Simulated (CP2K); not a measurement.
# C2F4O (trifluoroacetyl fluoride): PBE/DZVP-MOLOPT-SR-GTH (core potential)

Aim: the energy change on altering one bond length of C2F4O (trifluoroacetyl fluoride) at PBE/DZVP-MOLOPT-SR-GTH (core potential), from 2 runs. 

The calculation is run with CP2K 2026.2.

**1. The system as given**

C2F4O has 7 atoms, charge 0, and is taken as a singlet. SMILES: `O=C(F)C(F)(F)F`. The coordinates come from a PBE0-D4/def2-TZVP relaxation.

Bond lengths: O1–C2 1.172 Å, C2–F3 1.326 Å, C2–C4 1.542 Å, C4–F5 1.330 Å, C4–F6 1.330 Å, C4–F7 1.318 Å. Angles: O1–C2–F3 124.0°, O1–C2–C4 126.4°, F3–C2–C4 109.5°, C2–C4–F5 109.8°, C2–C4–F6 109.8°, C2–C4–F7 110.2°, F5–C4–F6 108.7°, F5–C4–F7 109.1°, F6–C4–F7 109.1°.

**2. A single-point energy at PBE/DZVP-MOLOPT-SR-GTH (core potential)**

Contents of molecule.xyz:

```xyz
7

O      1.061180    -1.396170     0.701140
C      0.088980    -0.798110     0.435150
F     -1.136840    -1.201010     0.739860
C      0.018150     0.551850    -0.306440
F     -0.697880     0.418270    -1.418740
F     -0.564330     1.461580     0.468830
F      1.230750     0.963590    -0.619810
```

Contents of gas.inp:

```
&GLOBAL
  PROJECT_NAME gas
  RUN_TYPE ENERGY
  PRINT_LEVEL MEDIUM
&END GLOBAL

&FORCE_EVAL
  METHOD QUICKSTEP
  &DFT
    BASIS_SET_FILE_NAME BASIS_MOLOPT
    POTENTIAL_FILE_NAME GTH_POTENTIALS
    ! Quickstep
    &QS
      METHOD GPW
      EPS_DEFAULT 1.0E-10
    &END QS
    &MGRID
      CUTOFF 400
      REL_CUTOFF 50
      NGRIDS 4
    &END MGRID
    ! no periodic images
    &POISSON
      PERIODIC NONE
      POISSON_SOLVER MULTIPOLE
    &END POISSON
    &SCF
      SCF_GUESS ATOMIC
      EPS_SCF 1.0E-06
      MAX_SCF 50
      &OT
        MINIMIZER CG
        PRECONDITIONER FULL_ALL
      &END OT
      &OUTER_SCF
        EPS_SCF 1.0E-06
        MAX_SCF 10
      &END OUTER_SCF
    &END SCF
    &XC
      &XC_FUNCTIONAL PBE
      &END XC_FUNCTIONAL
    &END XC
    ! extra output
    &PRINT
      &MOMENTS
        PERIODIC F
        REFERENCE COM
        MAX_MOMENT 1
      &END MOMENTS
      &MO_CUBES
        NLUMO 3
        NHOMO -1
        WRITE_CUBE F
      &END MO_CUBES
      &HIRSHFELD OFF
      &END HIRSHFELD
    &END PRINT
  &END DFT
  &SUBSYS
    &CELL
      ABC 9.4 9.9 9.2
      PERIODIC NONE
    &END CELL
    &TOPOLOGY
      COORD_FILE_NAME molecule.xyz
      COORD_FILE_FORMAT XYZ
      &CENTER_COORDINATES
      &END CENTER_COORDINATES
    &END TOPOLOGY
    &KIND O
      BASIS_SET DZVP-MOLOPT-SR-GTH-q6
      POTENTIAL GTH-PBE-q6
    &END KIND
    &KIND C
      BASIS_SET DZVP-MOLOPT-SR-GTH-q4
      POTENTIAL GTH-PBE-q4
    &END KIND
    &KIND F
      BASIS_SET DZVP-MOLOPT-SR-GTH-q7
      POTENTIAL GTH-PBE-q7
    &END KIND
  &END SUBSYS
&END FORCE_EVAL
```

Run with:

```sh
$ OMP_NUM_THREADS=1 cp2k.psmp -i gas.inp > gas.out 2>&1
```

Log:

```text
CP2K| version string:                                       CP2K version 2026.2
[...]
 GLOBAL| Method name                                                        CP2K
[...]
 GLOBAL| Run type                                                         ENERGY
[...]
 DFT| Spin restricted Kohn-Sham (RKS) calculation                            RKS
 DFT| Multiplicity                                                             1
[...]
 DFT| Charge                                                                   0
[...]
 FUNCTIONAL| PBE:
 QS| Method:                                                                 GPW
[...]
 QS| Density cutoff [a.u.]:                                                200.0
[...]
 QS| Relative density cutoff [a.u.]:                                        25.0
[...]
                             - Atoms:                                          7
[...]
                             - Spherical basis functions:                     91
[...]
 Number of electrons:                                                         42
[...]
     1 OT CG       0.15E+00    2.2     0.15996841      -121.4014679143 -1.21E+02
[...]
    25 OT CG       0.83E-01    4.6     0.00000097      -124.3686428622 -1.90E-10
  *** SCF run converged in    25 steps ***
[...]
  Overlap energy of the core charge distribution:               0.00000125346542
  Self energy of the core charge distribution:               -325.44595382198071
  Core Hamiltonian energy:                                     92.84622860703973
  Hartree energy:                                             133.86095883179078
  Exchange-correlation energy:                                -25.62987773255297
  Total energy:                                              -124.36864286223773
[...]
                     Mulliken Population Analysis
 #  Atom  Element  Kind  Atomic population                           Net charge
       1     O        1          6.178217                             -0.178217
       2     C        2          3.703961                              0.296039
       3     F        3          7.086409                             -0.086409
       4     C        2          3.782243                              0.217757
       5     F        3          7.087220                             -0.087220
       6     F        3          7.087244                             -0.087244
       7     F        3          7.074705                             -0.074705
 # Total charge                             42.000000                  0.000000
[...]
  Dipole moment [Debye]
    X= -0.6114450E+00 Y=  0.4055808E+00 Z= -0.1862064E+00  Total=      0.7569898
[...]
 HOMO - LUMO gap [eV] :    5.359006
 ENERGY| Total FORCE_EVAL ( QS ) energy [hartree]           -124.368642862237735
[...]
```

It took 2 min on 1 thread of Intel Xeon at 2.70GHz, shared host; peak memory 0.77 GiB.

**3. The distorted shape at the same level**

Contents of run.inp:

```
&global
  project_name run
  run_type ENERGY
  print_level MEDIUM
&end global

&force_eval
  method QS
  &dft
    basis_set_file_name BASIS_MOLOPT
    potential_file_name GTH_POTENTIALS
    &qs
      method GPW
      eps_default 1.0E-10
    &end qs
    &mgrid
      cutoff 400
      rel_cutoff 50
      ngrids 4
    &end mgrid
    &poisson
      periodic NONE
      poisson_solver MULTIPOLE
    &end poisson
    &scf
      scf_guess ATOMIC
      eps_scf 1.0E-06
      max_scf 30
      &ot
        minimizer DIIS
        preconditioner FULL_ALL
      &end ot
      &outer_scf
        eps_scf 1.0E-06
        max_scf 8
      &end outer_scf
    &end scf
    &xc
      &xc_functional PBE
      &end xc_functional
    &end xc
    &print
      &moments
        periodic F
        reference COM
        max_moment 1
      &end moments
      &mo_cubes
        nlumo 1
        nhomo -1
        write_cube F
      &end mo_cubes
      &hirshfeld OFF
      &end hirshfeld
    &end print
  &end dft
  &subsys
    &cell
      abc 9.7 9.9 9.2
      periodic NONE
    &end cell
    &coord
      O      0.697396    -1.519693     0.795152
      C     -0.274804    -0.921633     0.529162
      F     -1.500624    -1.324533     0.833872
      C     -0.345634     0.428327    -0.212428
      F     -1.061664     0.294747    -1.324728
      F     -0.928114     1.338057     0.562842
      F      1.230750     0.963590    -0.619810
    &end coord
    &topology
      &center_coordinates
      &end center_coordinates
    &end topology
    &kind O
      basis_set DZVP-MOLOPT-SR-GTH-q6
      potential GTH-PBE-q6
    &end kind
    &kind C
      basis_set DZVP-MOLOPT-SR-GTH-q4
      potential GTH-PBE-q4
    &end kind
    &kind F
      basis_set DZVP-MOLOPT-SR-GTH-q7
      potential GTH-PBE-q7
    &end kind
  &end subsys
&end force_eval
```

Run with:

```sh
$ OMP_NUM_THREADS=1 cp2k.psmp -i run.inp > run.out 2>&1
```

Log:

```text
CP2K| version string:                                       CP2K version 2026.2
[...]
 GLOBAL| Method name                                                        CP2K
[...]
 GLOBAL| Run type                                                         ENERGY
[...]
 DFT| Spin restricted Kohn-Sham (RKS) calculation                            RKS
 DFT| Multiplicity                                                             1
[...]
 DFT| Charge                                                                   0
[...]
 FUNCTIONAL| PBE:
 QS| Method:                                                                 GPW
[...]
 QS| Density cutoff [a.u.]:                                                200.0
[...]
 QS| Relative density cutoff [a.u.]:                                        25.0
[...]
                             - Atoms:                                          7
[...]
                             - Spherical basis functions:                     91
[...]
 Number of electrons:                                                         42
[...]
     1 OT DIIS     0.15E+00    4.0     0.14693242      -121.5817506997 -1.22E+02
[...]
     4 OT DIIS     0.15E+00    4.4     0.00000081      -124.3256105553 -1.13E-09
  *** SCF run converged in     4 steps ***
[...]
  Overlap energy of the core charge distribution:               0.00000124765134
  Self energy of the core charge distribution:               -325.44595382198071
  Core Hamiltonian energy:                                     92.21909510729813
  Hartree energy:                                             134.36285082118053
  Exchange-correlation energy:                                -25.46160390942442
  Total energy:                                              -124.32561055527516
[...]
                     Mulliken Population Analysis
 #  Atom  Element  Kind  Atomic population                           Net charge
       1     O        1          6.155444                             -0.155444
       2     C        2          3.701631                              0.298369
       3     F        3          7.075883                             -0.075883
       4     C        2          3.724924                              0.275076
       5     F        3          7.038585                             -0.038585
       6     F        3          7.038632                             -0.038632
       7     F        3          7.264900                             -0.264900
 # Total charge                             42.000000                 -0.000000
[...]
  Dipole moment [Debye]
    X= -0.2187785E+01 Y= -0.1403606E+00 Z=  0.2274570E+00  Total=      2.2040513
[...]
 HOMO - LUMO gap [eV] :    5.239855
 ENERGY| Total FORCE_EVAL ( QS ) energy [hartree]           -124.325610555275162
[...]
```

Run time: 3.2 min. Hardware: 1 thread of Intel Xeon at 2.70GHz, shared host; peak memory 0.77 GiB.

**4. Summary of results**

At PBE/DZVP-MOLOPT-SR-GTH (core potential):

```
                                                         quantity          value
                                        first shape: total energy  -124.36864 Eh
                                       first shape: dipole moment         0.76 D
                                         first shape: HOMO energy       -8.32 eV
                                         first shape: LUMO energy       -2.96 eV
                                       first shape: HOMO–LUMO gap        5.36 eV
                                    distorted shape: total energy  -124.32561 Eh
                                   distorted shape: dipole moment         2.20 D
                                     distorted shape: HOMO energy       -8.58 eV
                                     distorted shape: LUMO energy       -3.34 eV
                                   distorted shape: HOMO–LUMO gap        5.24 eV
energy change with the C4–F7 bond stretched from 1.318 to 1.714 Å       1.171 eV
```

**Reading.** With the C4–F7 bond stretched from 1.318 to 1.714 Å the energy rises by 1.17 eV (113 kJ/mol). The first shape isn't relaxed at this level, so the change isn't measured from a minimum.
